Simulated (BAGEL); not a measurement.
# NEVPT2(10,8)/6-31G(d) (density fitting with cc-pvqz-jkfit, spherical functions) run of GeSe (SMILES [Ge-]#[Se+])

What is the energy change on altering one bond length of GeSe at NEVPT2(10,8)/6-31G* (density fitting with cc-pvqz-jkfit, spherical functions)? 

The results are computed with BAGEL 1.2.2.

3 further runs of the same task are left out: 3 set aside as unsound or not needed.

## (1) Starting point

GeSe has 2 atoms, charge 0, and is taken as a singlet. As SMILES, `[Ge-]#[Se+]`. Geometry: the measured bond length.

Bond lengths: Ge1–Se2 2.135 Å.

## (2) The energy at NEVPT2(10,8)/6-31G(d) (density fitting with cc-pvqz-jkfit, spherical functions)

input.json

```json
{ "bagel": [

{
  "title": "molecule",
  "basis": "6-31gs.json",
  "df_basis": "cc-pvqz-jkfit",
  "angstrom": true,
  "geometry": [
    { "atom": "Ge", "xyz": [    0.000000,    0.000000,    0.000000 ] },
    { "atom": "Se", "xyz": [    0.000000,    0.000000,    2.134629 ] }
  ]
},
{
  "title": "hf"
},
{
  "title": "nevpt2",
  "nstate": 1,
  "nact": 8,
  "nclosed": 28,
  "maxiter": 200,
  "natocc": true,
  "ncore": 18
}

]}
```

The basis set 6-31G* is read from a file made from the Basis Set Exchange's data (not shown).

The run is started by

```console
$ BAGEL_NUM_THREADS=1 BAGEL input.json > input.out
```

The program printed:

```text
* using 1 threads per process

  ===============================================================
  ===============================================================

  *** Geometry ***

  { "atom" : "Ge", "xyz" : [      0.000000,      0.000000,      0.000000 ] },
  { "atom" : "Se", "xyz" : [      0.000000,      0.000000,      4.033864 ] },

  Number of auxiliary basis functions:      436

  Since a DF basis is specified, we compute 2- and 3-index integrals:
    o Being stored without compression. Storage requirement is 0.014 GB

  Number of basis functions:       64
  Number of electrons      :       66

    * METHOD: MOLECULE                             0.23

  *** RHF ***

  === Nuclear Repulsion ===
   269.7165667706

      * DIIS with orbital gradients will be used.

  === RHF iteration (6-31gs.json) ===
      0      -4474.59282218          0.00906776           0.07
      1      -4474.61593662          0.00922174           0.07
      2      -4474.65743807          0.00081598           0.07
      3      -4474.65805470          0.00031067           0.07
      4      -4474.65814510          0.00008102           0.07
      5      -4474.65815035          0.00002892           0.07
      6      -4474.65815182          0.00001440           0.07
      7      -4474.65815226          0.00000580           0.07
      8      -4474.65815229          0.00000160           0.07
      9      -4474.65815229          0.00000035           0.07
     10      -4474.65815229          0.00000011           0.07
     11      -4474.65815229          0.00000003           0.07
     12      -4474.65815229          0.00000001           0.07
    * SCF iteration converged.

    * Permanent dipole moment:
           (    0.000000,    -0.000000,     0.992786) a.u.

    * METHOD: HF                                   1.16

    * freezing 18 orbitals
  ---------------------------
      CASSCF calculation
  ---------------------------

    * nstate   :      1
    * nclosed  :     28
    * nact     :      8
    * nvirt    :     28
  === CASSCF iteration (6-31gs.json) ===

    * Using the second-order algorithm

      0  0     -4474.69346995     2.95e-03      0.07

      1  0     -4474.72243147     1.25e-03      0.39

      2  0     -4474.72757155     2.96e-04      0.37

      3  0     -4474.72809641     1.24e-04      0.37

      4  0     -4474.72822599     6.47e-05      0.38

      5  0     -4474.72826081     3.52e-05      0.38

      6  0     -4474.72827053     1.94e-05      0.39

      7  0     -4474.72827332     1.07e-05      0.37

      8  0     -4474.72827413     5.95e-06      0.38

      9  0     -4474.72827438     3.29e-06      0.37

     10  0     -4474.72827445     1.82e-06      0.38

     11  0     -4474.72827447     1.01e-06      0.38

     12  0     -4474.72827448     5.56e-07      0.39

     13  0     -4474.72827448     3.07e-07      0.38

     14  0     -4474.72827448     1.69e-07      0.39

     15  0     -4474.72827448     9.32e-08      0.38

     16  0     -4474.72827448     5.13e-08      0.37

     17  0     -4474.72827448     2.82e-08      0.36

     18  0     -4474.72827448     1.55e-08      0.35

     19  0     -4474.72827448     8.53e-09      0.34

    * Second-order optimization converged. *

     guess   0:   closed 11111...             open ........

  === FCI iteration ===

      0  0     -4474.65478047     4.86e-03      0.00
      1  0     -4474.71482000     2.42e-03      0.00
      2  0     -4474.72600047     9.59e-04      0.00
      3  0     -4474.72809482     2.64e-04      0.00
      4  0     -4474.72825406     9.29e-05      0.00
      5  0     -4474.72827191     3.36e-05      0.00
      6  0     -4474.72827419     1.14e-05      0.00
      7  0     -4474.72827445     4.16e-06      0.00
      8  0     -4474.72827447     1.34e-06      0.00
      9  0     -4474.72827448     3.46e-07      0.00
     10  0     -4474.72827448     8.92e-08      0.00
     11  0     -4474.72827448     2.43e-08      0.00
     12  0     -4474.72827448     6.93e-09      0.00
     13  0     -4474.72827448     1.94e-09      0.00
     14  0     -4474.72827448     5.65e-10      0.00
     15  0     -4474.72827448     1.56e-10      0.00
     16  0 *   -4474.72827448     4.29e-11      0.00

     * ci vector, state   0, <S^2> = -0.0000
       22222...     0.9588044212
       2222..2.    -0.1126496329
       222.22..    -0.1126496329
       222abba.     0.0753882014
       222baab.     0.0753882014
       2.2222..    -0.0619730178
       2.222.2.    -0.0619730178
       22.22..2    -0.0590727738
       22b2a.ba    -0.0506585623
       22a2b.ab    -0.0506585623
       22ab2a.b     0.0506585623
       22ba2b.a     0.0506585623

  === DF-NEVPT2 calculation ===

    * 3-index integral transformation done
    * assembly done

      NEVPT2 correlation energy:   -0.4262502998      0.08

          (+0)     -0.2929063983
          (+0)'    -0.0064725265
          (+1)     -0.0029891123
          (+1)'    -0.0009032219
          (+2)     -0.0003051049
          (-1)     -0.0109185187
          (-1)'    -0.0566854376
          (-2)     -0.0550699797

      NEVPT2 total energy:       -4475.1545247782

    * METHOD: NEVPT2                              17.54

  ===============================================================
```

It took 19 s on 1 thread of Arm Neoverse V1, shared host; peak memory 0.53 GiB.

## (3) The distorted shape

input.json

```json
{ "bagel": [

{
  "title": "molecule",
  "basis": "6-31gs.json",
  "df_basis": "cc-pvqz-jkfit",
  "angstrom": true,
  "geometry": [
    { "atom": "Ge", "xyz": [    0.000000,    0.000000,   -0.320171 ] },
    { "atom": "Se", "xyz": [    0.000000,    0.000000,    2.134629 ] }
  ]
},
{ "title": "hf" },
{ "title": "nevpt2", "nstate": 1, "nact": 8, "nclosed": 28, "maxiter": 200, "natocc": true, "ncore": 18 }

]}
```

The basis set 6-31G* is read from a file made from the Basis Set Exchange's data (not shown).

The run is started by

```console
$ BAGEL_NUM_THREADS=1 BAGEL input.json > input.out
```

The program printed:

```text
* using 1 threads per process

  ===============================================================
  ===============================================================

  *** Geometry ***

  { "atom" : "Ge", "xyz" : [      0.000000,      0.000000,     -0.605036 ] },
  { "atom" : "Se", "xyz" : [      0.000000,      0.000000,      4.033864 ] },

  Number of auxiliary basis functions:      436

  Since a DF basis is specified, we compute 2- and 3-index integrals:
    o Being stored without compression. Storage requirement is 0.014 GB

  Number of basis functions:       64
  Number of electrons      :       66

    * METHOD: MOLECULE                             0.21

  *** RHF ***

  === Nuclear Repulsion ===
   234.5383759202

      * DIIS with orbital gradients will be used.

  === RHF iteration (6-31gs.json) ===
      0      -4474.49114994          0.01215557           0.06
      1      -4474.36816209          0.02231372           0.06
      2      -4474.61977452          0.00164843           0.06
      3      -4474.62221642          0.00049394           0.06
      4      -4474.62244289          0.00022775           0.06
      5      -4474.62252443          0.00011716           0.06
      6      -4474.62255988          0.00005219           0.06
      7      -4474.62256943          0.00001737           0.06
      8      -4474.62256998          0.00000161           0.06
      9      -4474.62256998          0.00000035           0.06
     10      -4474.62256998          0.00000010           0.06
     11      -4474.62256998          0.00000002           0.06
     12      -4474.62256998          0.00000001           0.06
    * SCF iteration converged.

    * Permanent dipole moment:
           (   -0.000000,     0.000000,     1.736356) a.u.

    * METHOD: HF                                   0.99

    * freezing 18 orbitals
  ---------------------------
      CASSCF calculation
  ---------------------------

    * nstate   :      1
    * nclosed  :     28
    * nact     :      8
    * nvirt    :     28
  === CASSCF iteration (6-31gs.json) ===

    * Using the second-order algorithm

      0  0     -4474.67624282     4.32e-03      0.06

      1  0     -4474.70727710     1.31e-03      0.32

      2  0     -4474.70949833     2.38e-04      0.33

      3  0     -4474.70960626     6.66e-05      0.32

      4  0     -4474.70962063     2.35e-05      0.32

      5  0     -4474.70962276     9.07e-06      0.32

      6  0     -4474.70962309     3.66e-06      0.32

      7  0     -4474.70962314     1.51e-06      0.31

      8  0     -4474.70962315     6.31e-07      0.33

      9  0     -4474.70962315     2.65e-07      0.32

     10  0     -4474.70962315     1.12e-07      0.33

     11  0     -4474.70962315     4.73e-08      0.30

     12  0     -4474.70962315     2.00e-08      0.30

     13  0     -4474.70962315     8.50e-09      0.28

    * Second-order optimization converged. *

     guess   0:   closed 11111...             open ........

  === FCI iteration ===

      0  0     -4474.61586974     5.05e-03      0.00
      1  0     -4474.68470203     3.06e-03      0.00
      2  0     -4474.70390803     1.35e-03      0.00
      3  0     -4474.70889471     4.96e-04      0.00
      4  0     -4474.70948915     2.23e-04      0.00
      5  0     -4474.70959418     1.01e-04      0.00
      6  0     -4474.70961840     3.88e-05      0.00
      7  0     -4474.70962236     1.43e-05      0.00
      8  0     -4474.70962300     6.92e-06      0.00
      9  0     -4474.70962313     3.23e-06      0.00
     10  0     -4474.70962315     1.16e-06      0.00
     11  0     -4474.70962315     3.46e-07      0.00
     12  0     -4474.70962315     1.25e-07      0.00
     13  0     -4474.70962315     4.94e-08      0.00
     14  0     -4474.70962315     1.85e-08      0.00
     15  0     -4474.70962315     5.73e-09      0.00
     16  0     -4474.70962315     1.91e-09      0.00
     17  0     -4474.70962315     7.26e-10      0.00
     18  0     -4474.70962315     2.55e-10      0.00
     19  0 *   -4474.70962315     7.68e-11      0.00

     * ci vector, state   0, <S^2> = -0.0000
       22222...     0.9354646735
       2222.2..    -0.1376913081
       222.2.2.    -0.1376913081
       222abab.    -0.0914085965
       222baba.    -0.0914085965
       22.22..2    -0.0821594736
       22b2ab.a    -0.0652647232
       22a2ba.b    -0.0652647232
       22ba2.ba    -0.0652647232
       22ab2.ab    -0.0652647232
       2.2222..    -0.0637719023
       2.222.2.    -0.0637719023
       222bbaa.    -0.0555329385
       222aabb.    -0.0555329385

  === DF-NEVPT2 calculation ===

    * 3-index integral transformation done
    * assembly done

      NEVPT2 correlation energy:   -0.4240843341      0.08

          (+0)     -0.2942685285
          (+0)'    -0.0054832937
          (+1)     -0.0013514601
          (+1)'    -0.0009311572
          (+2)     -0.0002535189
          (-1)     -0.0100435787
          (-1)'    -0.0578214671
          (-2)     -0.0539313298

      NEVPT2 total energy:       -4475.1337074880

    * METHOD: NEVPT2                              12.54

  ===============================================================
```

Run time: 14 s. Hardware: 1 thread of Arm Neoverse V1, shared host; peak memory 0.53 GiB.

## (4) Outcome

At NEVPT2(10,8)/6-31G* (density fitting with cc-pvqz-jkfit, spherical functions), 18 core orbitals frozen:

| quantity | value |
| --- | --- |
| first shape: total energy | -4475.15452 Eh |
| distorted shape: total energy | -4475.13371 Eh |
| energy change with the Ge1–Se2 bond stretched from 2.135 to 2.455 Å | 0.566 eV |

What this shows: With the Ge1–Se2 bond stretched from 2.135 to 2.455 Å the energy rises by 0.57 eV (13.1 kcal/mol). The first shape isn't relaxed at this level, so the change isn't measured from a minimum.
